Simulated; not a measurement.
# 6 H2O + 1 H2CO in a periodic box: molecular dynamics

Aim: see how the packed molecules move, order and perhaps react. The start is relaxed first. Runs: 90 steps of 0.5 fs under a Langevin thermostat at 700 K; 140 steps of 0.5 fs at constant energy, with velocities drawn for 700 K. The molecules were packed at random to 1.057 g/cm³.

Program: an electronic-structure code. Level of theory: DFT r2SCAN+D3(BJ), plane waves, PAW, scalar-relativistic, no spin polarisation. These are calculated values, not measurements.

## Step 1: The system as given

The cell holds 22 atoms (CH14O7): a = 6.008 Å, b = 6.008 Å, c = 6.008 Å, α = 90.00°, β = 90.00°, γ = 90.00°.

The coordinates stand in the first input below.

## Step 2: Preparing the start

Contents of input.yaml:

```yaml
accuracy: low
crystal:
  lattice:
    - [6.008322, 0.0, 0.0]
    - [0.0, 6.008322, 0.0]
    - [0.0, 0.0, 6.008322]
  atoms:
    - { symbol: O, position: [0.9342173, 0.2323986, 0.3973188] }
    - { symbol: H, position: [0.9407965, 0.3656998, 0.3069075] }
    - { symbol: H, position: [0.9369131, 0.1122396, 0.2898885] }
    - { symbol: O, position: [0.1849935, 0.6237169, 0.0953983] }
    - { symbol: H, position: [0.3247622, 0.5796633, 0.0282365] }
    - { symbol: H, position: [0.211576, 0.609353, 0.2537453] }
    - { symbol: O, position: [0.5843198, 0.7737459, 0.9274882] }
    - { symbol: H, position: [0.6337525, 0.8939874, 0.8321725] }
    - { symbol: H, position: [0.6106705, 0.6410915, 0.8397662] }
    - { symbol: O, position: [0.0167248, 0.0756689, 0.8714542] }
    - { symbol: H, position: [-0.0725792, 0.0426005, 0.741385] }
    - { symbol: H, position: [0.1679712, 0.0481397, 0.8229426] }
    - { symbol: O, position: [0.5913599, 0.7359477, 0.4642998] }
    - { symbol: H, position: [0.7253881, 0.7575776, 0.3773787] }
    - { symbol: H, position: [0.5170643, 0.8788544, 0.4576277] }
    - { symbol: O, position: [0.3273796, 0.1503715, 0.3839197] }
    - { symbol: H, position: [0.4425485, 0.2108549, 0.2887115] }
    - { symbol: H, position: [0.2543374, 0.040224, 0.2916209] }
    - { symbol: O, position: [0.1991325, 0.7984305, 0.5381918] }
    - { symbol: C, position: [0.0710162, 0.6857016, 0.6482653] }
    - { symbol: H, position: [0.0047173, 0.7426642, 0.809844] }
    - { symbol: H, position: [0.0139256, 0.520169, 0.592699] }
basis:
  ecutwfc: 500.0
kpoints:
  mp_grid: { grid: [1, 1, 1] }
hamiltonian:
  xc: r2scan
  dispersion: d3bj
scf:
  occupations: { method: fermi_dirac, width: 0.05 }
  lower_state_search: "off"
relax:
  f_tol: 0.3
  max_steps: 15
  adjacent_minimum: "off"
```

Launch:

```
> dft run input.yaml --threads 1 --pin off --max-ram 3072MiB --backend cpu --events-out ev --progress --plain --runs-dir out
```

What it wrote, shortened:

```text
Warning: the engine holds no damping parameters fitted to this dispersion correction and functional, so the run takes those fitted to r2scan beside the three-body term, which d3bj leaves out (hamiltonian.dispersion, under Limitations)
settings of this run that can trade accuracy for cost: accuracy: low. Do not mix this run's numbers with those of runs without the same settings; the input reference describes each key
Warning: RAYON_NUM_THREADS=1 ignored (pool sized by the plan → 1); use --threads N
[...]
Pseudopotentials: kind: paw
Pseudopotential: O, paw, valence charge 6, recommended cutoff 500 eV (meta_gga), O.paw
Pseudopotential: H, paw, valence charge 1, recommended cutoff 500 eV (meta_gga), H.paw
Pseudopotential: C, paw, valence charge 4, recommended cutoff 500 eV (meta_gga), C.paw
Functional definition: r2SCAN
[...]
Symmetry: 1 space group operations
Space group: P1 (ITA 1), of the structure as read, at distance tolerance 6.0e-5 Å
k-points: 1
[...]
SCF iter   1: F=-4453.096643 eV  HF=-4453.582901 eV  |F-HF|=4.86e-1  |Δ(HF+E_count)|=         —  Δρ=8.61e-3  dr2=1.68e-1  dr2_τ=1.31e0  ethr=1.77e-3  ⟨swp⟩=6.0  Hψ=246  notcnv=0  defer=6
[...]
relax step   1: F+E_penalty+E_count = -4453.17443277 eV  Δ(F+E_penalty+E_count) = +0.000e0 eV  max|allowed force component| = 1.919e0 eV/Å  Δτ_max = 0.0000 Å  (7 SCF iters, dr2 threshold 1.00e-4 eV, accepted)
[...]
relax step   5: F+E_penalty+E_count = -4455.16683544 eV  Δ(F+E_penalty+E_count) = -2.127e-1 eV  max|allowed force component| = 7.998e-1 eV/Å  Δτ_max = 0.2000 Å  (7 SCF iters, dr2 threshold 1.00e-4 eV, accepted)
[...]
relax step   6: F+E_penalty+E_count = -4455.40064765 eV  Δ(F+E_penalty+E_count) = -2.338e-1 eV  max|allowed force component| = 8.992e-1 eV/Å  Δτ_max = 0.1951 Å  (7 SCF iters, dr2 threshold 1.00e-4 eV, accepted)
[...]
```

## Step 3: The output, continued: start relaxed

The log, continued:

```text
preconditioner: auto → Resta (q_TF=auto, 2.202 Å⁻¹)  ε∞=2.7  [insulator: Δε(μ)=4.489 eV  Ē_g=15.070 eV  σ=0.050 eV  W_gap=1.00  n_scr=32 (ndim 8)  ℏωp=19.5 eV  f_vac=0.226  D(μ)=0.00/eV (n_scr^D=0)  ε∞_Penn≈2.7]
relax step   7: F+E_penalty+E_count = -4455.55346485 eV  Δ(F+E_penalty+E_count) = -1.528e-1 eV  max|allowed force component| = 7.470e-1 eV/Å  Δτ_max = 0.2000 Å  (6 SCF iters, dr2 threshold 1.00e-4 eV, accepted)
automatic band count: iteration 1 solves 36 bands in place of 52: the levels show a gap, and the empty bands left out lie too high to hold charge; the band table lists the bands solved (type scf.n_extra_bands for more)
preconditioner: auto → Resta (q_TF=auto, 2.202 Å⁻¹)  ε∞=2.7  [insulator: Δε(μ)=4.483 eV  Ē_g=15.115 eV  σ=0.050 eV  W_gap=1.00  n_scr=32 (ndim 8)  ℏωp=19.5 eV  f_vac=0.228  D(μ)=0.00/eV (n_scr^D=0)  ε∞_Penn≈2.7]
relax step   8: F+E_penalty+E_count = -4455.70201608 eV  Δ(F+E_penalty+E_count) = -1.486e-1 eV  max|allowed force component| = 5.713e-1 eV/Å  Δτ_max = 0.1948 Å  (6 SCF iters, dr2 threshold 1.00e-4 eV, accepted)
automatic band count: iteration 1 solves 36 bands in place of 52: the levels show a gap, and the empty bands left out lie too high to hold charge; the band table lists the bands solved (type scf.n_extra_bands for more)
preconditioner: auto → Resta (q_TF=auto, 2.202 Å⁻¹)  ε∞=2.7  [insulator: Δε(μ)=4.544 eV  Ē_g=15.173 eV  σ=0.050 eV  W_gap=1.00  n_scr=32 (ndim 8)  ℏωp=19.5 eV  f_vac=0.230  D(μ)=0.00/eV (n_scr^D=0)  ε∞_Penn≈2.7  vacuum switching on, ρ_ref=1.7e-2 e/Å³]
relax step   9: F+E_penalty+E_count = -4455.83134246 eV  Δ(F+E_penalty+E_count) = -1.293e-1 eV  max|allowed force component| = 4.311e-1 eV/Å  Δτ_max = 0.2000 Å  (7 SCF iters, dr2 threshold 1.00e-4 eV, accepted)
automatic band count: iteration 1 solves 36 bands in place of 52: the levels show a gap, and the empty bands left out lie too high to hold charge; the band table lists the bands solved (type scf.n_extra_bands for more)
preconditioner: auto → Resta (q_TF=auto, 2.202 Å⁻¹)  ε∞=2.7  [insulator: Δε(μ)=4.452 eV  Ē_g=15.195 eV  σ=0.050 eV  W_gap=1.00  n_scr=32 (ndim 8)  ℏωp=19.5 eV  f_vac=0.233  D(μ)=0.00/eV (n_scr^D=0)  ε∞_Penn≈2.7  vacuum switching on, ρ_ref=1.7e-2 e/Å³]
relax step  10: F+E_penalty+E_count = -4455.90448011 eV  Δ(F+E_penalty+E_count) = -7.314e-2 eV  max|allowed force component| = 5.829e-1 eV/Å  Δτ_max = 0.1963 Å  (7 SCF iters, dr2 threshold 1.00e-4 eV, accepted)
automatic band count: iteration 1 solves 35 bands in place of 52: the levels show a gap, and the empty bands left out lie too high to hold charge; the band table lists the bands solved (type scf.n_extra_bands for more)
preconditioner: auto → Resta (q_TF=auto, 2.202 Å⁻¹)  ε∞=2.7  [insulator: Δε(μ)=4.420 eV  Ē_g=14.927 eV  σ=0.050 eV  W_gap=1.00  n_scr=32 (ndim 8)  ℏωp=19.5 eV  f_vac=0.236  D(μ)=0.00/eV (n_scr^D=0)  ε∞_Penn≈2.7]
relax step  11: F+E_penalty+E_count = -4455.98713570 eV  Δ(F+E_penalty+E_count) = -8.266e-2 eV  max|allowed force component| = 3.838e-1 eV/Å  Δτ_max = 0.2000 Å  (7 SCF iters, dr2 threshold 1.00e-4 eV, accepted)
automatic band count: iteration 1 solves 35 bands in place of 52: the levels show a gap, and the empty bands left out lie too high to hold charge; the band table lists the bands solved (type scf.n_extra_bands for more)
preconditioner: auto → Resta (q_TF=auto, 2.202 Å⁻¹)  ε∞=2.7  [insulator: Δε(μ)=4.396 eV  Ē_g=14.978 eV  σ=0.050 eV  W_gap=1.00  n_scr=32 (ndim 8)  ℏωp=19.5 eV  f_vac=0.239  D(μ)=0.00/eV (n_scr^D=0)  ε∞_Penn≈2.7]
relax step  12: F+E_penalty+E_count = -4456.02179569 eV  Δ(F+E_penalty+E_count) = -3.466e-2 eV  max|allowed force component| = 4.365e-1 eV/Å  Δτ_max = 0.1985 Å  (9 SCF iters, accepted)
automatic band count: iteration 1 solves 35 bands in place of 52: the levels show a gap, and the empty bands left out lie too high to hold charge; the band table lists the bands solved (type scf.n_extra_bands for more)
preconditioner: auto → Resta (q_TF=auto, 2.202 Å⁻¹)  ε∞=2.7  [insulator: Δε(μ)=4.346 eV  Ē_g=14.951 eV  σ=0.050 eV  W_gap=1.00  n_scr=32 (ndim 8)  ℏωp=19.5 eV  f_vac=0.235  D(μ)=0.00/eV (n_scr^D=0)  ε∞_Penn≈2.7]
relax step  13: F+E_penalty+E_count = -4455.95679169 eV  Δ(F+E_penalty+E_count) = +6.500e-2 eV  max|allowed force component| = 1.349e0 eV/Å  Δτ_max = 0.1659 Å  (9 SCF iters, rejected (line search))
automatic band count: iteration 1 solves 35 bands in place of 52: the levels show a gap, and the empty bands left out lie too high to hold charge; the band table lists the bands solved (type scf.n_extra_bands for more)
preconditioner: auto → Resta (q_TF=auto, 2.202 Å⁻¹)  ε∞=2.7  [insulator: Δε(μ)=4.394 eV  Ē_g=15.030 eV  σ=0.050 eV  W_gap=1.00  n_scr=32 (ndim 8)  ℏωp=19.5 eV  f_vac=0.237  D(μ)=0.00/eV (n_scr^D=0)  ε∞_Penn≈2.7]
relax step  14: F+E_penalty+E_count = -4456.04165421 eV  Δ(F+E_penalty+E_count) = -1.986e-2 eV  max|allowed force component| = 3.139e-1 eV/Å  Δτ_max = 0.0830 Å  (8 SCF iters, accepted)
automatic band count: iteration 1 solves 35 bands in place of 52: the levels show a gap, and the empty bands left out lie too high to hold charge; the band table lists the bands solved (type scf.n_extra_bands for more)
preconditioner: auto → Resta (q_TF=auto, 2.202 Å⁻¹)  ε∞=2.7  [insulator: Δε(μ)=4.384 eV  Ē_g=15.031 eV  σ=0.050 eV  W_gap=1.00  n_scr=32 (ndim 8)  ℏωp=19.5 eV  f_vac=0.240  D(μ)=0.00/eV (n_scr^D=0)  ε∞_Penn≈2.7]
relax step  15: F+E_penalty+E_count = -4456.06030985 eV  Δ(F+E_penalty+E_count) = -1.866e-2 eV  max|allowed force component| = 2.417e-1 eV/Å  Δτ_max = 0.0975 Å  (9 SCF iters, accepted)
preconditioner: auto → Resta (q_TF=auto, 2.202 Å⁻¹)  ε∞=2.1  [insulator: Δε(μ)=4.385 eV  Ē_g=18.706 eV  σ=0.050 eV  W_gap=1.00  n_scr=32 (ndim 8)  ℏωp=19.5 eV  f_vac=0.239  D(μ)=0.00/eV (n_scr^D=0)  ε∞_Penn≈2.1]
Free energy (F): -4456.060310 eV
Harris-Foulkes:  -4456.060310 eV  (|F-HF|=1.33e-8)
Internal energy: -4456.060310 eV  (E = F + TS)
E sigma→0 (E₀):  -4456.060310 eV
Fermi energy:    -0.433248 eV
--- Per-component energies (eV) ---
  E_band       = -608.542209
  E_kinetic    = 1515.842357
  E_local      = -4585.483583  (includes V_loc(G=0)·N_el)
  E_nonlocal   = 386.075155
  E_hartree    = 1634.861062
  E_xc         = -679.375949
  E_vxc        = -980.537762  (∫ρ·V_xc dr)
  E_paw        = -1232.999874  (= ΣΔE_a)
[...]
  E_vpaw       = -281.236086  (= ΣTr[D̂ρ^β])
  E_aug_tail   = 0.001212  (compensation charges beyond the density's cutoff)
  E_vtau       = 67.075214  (kinetic-family band-sum trace: ∫τ·v_τ [+ j·A + Jᵃ·Aᵃ] dr)
  E_ewald      = -1494.322237
  E_disp       = -0.410093  (pairwise vdW)
  E_core_change = -0.248360  (= ΣΔE_core)
  E_smearing   = -0.000000  (= −TS)
  E_closure    = 0.000000  (closes the sum)
  Σ components = -4456.060310   (vs F -4456.060310, Δ=0.00e0)
--- Forces (eV/Å), atoms counted from 1 ---
  atom   1  O      0.07167555     0.01996749    -0.19130299
  atom   2  H     -0.03634969     0.01049662     0.08575912
  atom   3  H     -0.04273453     0.00676571     0.08365190
  atom   4  O      0.03448078     0.02284684     0.04328961
  atom   5  H     -0.00715791    -0.02537260    -0.02984338
  atom   6  H     -0.03426042    -0.01795353    -0.00019476
  atom   7  O     -0.01668248    -0.03230710     0.02295005
  atom   8  H     -0.01357031     0.00021926     0.00448001
  atom   9  H      0.00301054     0.00546441    -0.03861459
  atom  10  O      0.04431814    -0.01894928    -0.01226086
  atom  11  H     -0.02683894     0.00778480     0.00061279
  atom  12  H     -0.02982687     0.01788525     0.01552213
  atom  13  O     -0.03011287     0.02895189    -0.07280186
  atom  14  H      0.02061381    -0.01474826     0.04837183
  atom  15  H      0.00507426    -0.00669254     0.03267783
  atom  16  O     -0.09826809     0.04630128    -0.05266124
  atom  17  H      0.02535733    -0.05157177     0.02587263
  atom  18  H      0.13014853     0.02881921     0.04137553
  atom  19  O      0.07876252     0.04095333    -0.04419723
  atom  20  C     -0.24171564    -0.00360506     0.23297706
  atom  21  H      0.08861085    -0.00071555    -0.17471981
  atom  22  H      0.07554880    -0.06458556    -0.02095363
  max |Σ_I F_I| component: 8.34e-5 eV/Å
--- Relaxed structure (15 steps of the walk, 14 accepted, 0 SCFs on fresh bases) ---
  F+E_penalty+E_count = -4456.06030985 eV   max|allowed force component| = 2.417e-1 eV/Å
  atoms:
    - { symbol: O, position: [0.8649138944247965, 0.31180481319168146, 0.23567542504959813] }
    - { symbol: H, position: [0.9872784771114236, 0.4157151124423815, 0.2087263741413725] }
    - { symbol: H, position: [0.8518918131507913, 0.23397775302936422, 0.09449837534915553] }
    - { symbol: O, position: [0.21812658475194116, 0.6006577893526632, 0.1981731878100593] }
    - { symbol: H, position: [0.3469750611057274, 0.6439176944429101, 0.10874884421311291] }
    - { symbol: H, position: [0.22927914522701362, 0.6804495327146909, 0.3393952415315965] }
    - { symbol: O, position: [0.5803916848760167, 0.6983172656864614, 0.9353922475999255] }
    - { symbol: H, position: [0.6692734114963972, 0.8334863966461342, 0.9315673874014547] }
    - { symbol: H, position: [0.562172273761701, 0.6657291166197759, 0.77924688867068] }
    - { symbol: O, position: [-0.12407472591577406, 0.06456530125900402, 0.8245853103967976] }
    - { symbol: H, position: [-0.19564845466426464, 0.06009659473976024, 0.6805223137311629] }
    - { symbol: H, position: [0.01498370008085286, -0.012537443730913762, 0.7958870116145471] }
    - { symbol: O, position: [0.6908362499669581, 0.7765562560517218, 0.46063246483046033] }
    - { symbol: H, position: [0.7205867337340344, 0.689680620097189, 0.32932054788194354] }
    - { symbol: H, position: [0.5890596759804807, 0.8950159848783137, 0.4150568747965704] }
    - { symbol: O, position: [0.4561656848583667, 0.1603649679475945, 0.4156419001265092] }
    - { symbol: H, position: [0.5591902435754936, 0.2632012659606681, 0.34508967081494407] }
    - { symbol: H, position: [0.3114504311735677, 0.19546616484085585, 0.3553445705612653] }
    - { symbol: O, position: [0.16361805966280435, 0.7435396870106555, 0.6233831983240666] }
    - { symbol: C, position: [0.07130633036972762, 0.5827662266975372, 0.7020955889010168] }
    - { symbol: H, position: [0.027065875109618803, 0.5780858457825423, 0.8809714584918518] }
    - { symbol: H, position: [0.02614545016232421, 0.43824355433900797, 0.5993071177619081] }
settings of this run that can trade accuracy for cost: accuracy: low. Do not mix this run's numbers with those of runs without the same settings; the input reference describes each key
```

Run time: 2.8 min. Hardware: 1 thread of Arm Neoverse V1, shared host; peak memory 0.49 GiB.

Step by step:

| step | energy from step 1 (eV/cell) | largest force component (eV/Å) |
| --- | --- | --- |
| 1 | 0.0000 | 1.9190 |
| 2 | -0.8789 | 1.2835 |
| 3 | -1.3778 | 2.3119 |
| 4 | -1.7797 | 1.0425 |
| 5 | -1.9924 | 0.7998 |
| 6 | -2.2262 | 0.8992 |
| 7 | -2.3790 | 0.7470 |
| 8 | -2.5276 | 0.5713 |
| 9 | -2.6569 | 0.4311 |
| 10 | -2.7300 | 0.5829 |
| 11 | -2.8127 | 0.3838 |
| 12 | -2.8474 | 0.4365 |
| 13x | -2.7824 | 1.3486 |
| 14 | -2.8672 | 0.3139 |
| 15 | -2.8859 | 0.2417 |

Step 1 is the start. 1 step was tried and not accepted (marked x).

The atom that moved most is H3, by 1.47 Å.

## Step 4: Run 1

90 steps of 0.5 fs under a Langevin thermostat at 700 K, from the relaxed start.

Contents of input.yaml:

```yaml
accuracy: low
crystal:
  lattice:
    - [6.008322, 0.0, 0.0]
    - [0.0, 6.008322, 0.0]
    - [0.0, 0.0, 6.008322]
  atoms:
    - { symbol: O, position: [0.86491389, 0.31180481, 0.23567543] }
    - { symbol: H, position: [0.98727848, 0.41571511, 0.20872637] }
    - { symbol: H, position: [0.85189181, 0.23397775, 0.09449838] }
    - { symbol: O, position: [0.21812658, 0.60065779, 0.19817319] }
    - { symbol: H, position: [0.34697506, 0.64391769, 0.10874884] }
    - { symbol: H, position: [0.22927915, 0.68044953, 0.33939524] }
    - { symbol: O, position: [0.58039168, 0.69831727, 0.93539225] }
    - { symbol: H, position: [0.66927341, 0.8334864, 0.93156739] }
    - { symbol: H, position: [0.56217227, 0.66572912, 0.77924689] }
    - { symbol: O, position: [-0.12407473, 0.0645653, 0.82458531] }
    - { symbol: H, position: [-0.19564845, 0.06009659, 0.68052231] }
    - { symbol: H, position: [0.0149837, -0.01253744, 0.79588701] }
    - { symbol: O, position: [0.69083625, 0.77655626, 0.46063246] }
    - { symbol: H, position: [0.72058673, 0.68968062, 0.32932055] }
    - { symbol: H, position: [0.58905968, 0.89501598, 0.41505687] }
    - { symbol: O, position: [0.45616568, 0.16036497, 0.4156419] }
    - { symbol: H, position: [0.55919024, 0.26320127, 0.34508967] }
    - { symbol: H, position: [0.31145043, 0.19546616, 0.35534457] }
    - { symbol: O, position: [0.16361806, 0.74353969, 0.6233832] }
    - { symbol: C, position: [0.07130633, 0.58276623, 0.70209559] }
    - { symbol: H, position: [0.02706588, 0.57808585, 0.88097146] }
    - { symbol: H, position: [0.02614545, 0.43824355, 0.59930712] }
basis:
  ecutwfc: 500.0
kpoints:
  mp_grid: { grid: [1, 1, 1] }
hamiltonian:
  xc: r2scan
  dispersion: d3bj
scf:
  occupations: { method: fermi_dirac, width: 0.05 }
  lower_state_search: "off"
md:
  timestep: 0.5
  n_steps: 90
  ensemble: nvt_langevin
  temperature: 700.0
  initial_velocities: maxwell_boltzmann
  seed: 804951
  friction: 0.02
```

Launch:

```
> dft run input.yaml --threads 1 --pin off --max-ram 3072MiB --backend cpu --events-out ev --progress --plain --runs-dir out
```

What it wrote, shortened:

```text
Warning: md: disabling space-group detection — thermal motion breaks the input geometry's symmetry, so no spatial operation reduces the k-mesh or symmetrises the density; time reversal is kept, so that k and −k are solved as one point where they differ and the mesh holds both, and exact [...]
Warning: the engine holds no damping parameters fitted to this dispersion correction and functional, so the run takes those fitted to r2scan beside the three-body term, which d3bj leaves out (hamiltonian.dispersion, under Limitations)
settings of this run that can trade accuracy for cost: accuracy: low. Do not mix this run's numbers with those of runs without the same settings; the input reference describes each key
[...]
Warning: RAYON_NUM_THREADS=1 ignored (pool sized by the plan → 1); use --threads N
[...]
Basis set: ecut = 500 eV, 5497 PW (Γ), exchange–correlation on 135×135×135 points (27 copies of the dense FFT grid, shifted against one another)
Bands: 52, of which v1, the nominal top of the filled ones, is band 30 counted from 1 (29 counted from 0)
Symmetry: 1 space group operations
k-points: 1
[...]
SCF iter   1: F=-4456.006239 eV  HF=-4456.482800 eV  |F-HF|=4.77e-1  |Δ(HF+E_count)|=         —  Δρ=7.58e-3  dr2=1.23e-1  dr2_τ=1.23e0  ethr=1.77e-3  ⟨swp⟩=6.0  Hψ=246  notcnv=0  defer=6
[...]
md step     0: t =     0.00 fs  T =   668.2 K  F+E_penalty+E_count = -4456.06030985 eV  E_kin = 1.900122 eV  (9 SCF iters)
[...]
md step     2: t =     1.00 fs  T =   666.2 K  F+E_penalty+E_count = -4455.86527627 eV  E_kin = 1.894533 eV  (8 SCF iters)
[...]
md step     3: t =     1.50 fs  T =   623.0 K  F+E_penalty+E_count = -4455.67149427 eV  E_kin = 1.771524 eV  (8 SCF iters)
```

## Step 5: The log goes on: dynamics from the start

The log, continued, shortened:

```text
md step     4: t =     2.00 fs  T =   555.4 K  F+E_penalty+E_count = -4455.48867850 eV  E_kin = 1.579452 eV  (8 SCF iters)
[...]
md step    21: t =    10.50 fs  T =   594.7 K  F+E_penalty+E_count = -4455.28672212 eV  E_kin = 1.691028 eV  (7 SCF iters)
[...]
md step    38: t =    19.00 fs  T =   456.0 K  F+E_penalty+E_count = -4455.00226489 eV  E_kin = 1.296854 eV  (6 SCF iters)
[...]
  atom   6  H      0.34262579    -1.26151973    -2.36210513
  atom   7  O     -0.51872894    -1.13122539     1.86606835
  atom   8  H      0.42624832     1.13801419    -0.82290795
[...]
--- MD trajectory: 90 steps, t = 0.0 → 45.0 fs ---
  final state: T = 518.5 K   F+E_penalty+E_count = -4454.88298867 eV   E_kin = 1.474524 eV
settings of this run that can trade accuracy for cost: accuracy: low. Do not mix this run's numbers with those of runs without the same settings; the input reference describes each key
```

Wall time 15 min (1 thread of Arm Neoverse V1, shared host); peak memory 0.49 GiB.

[end of part 1 of 3]
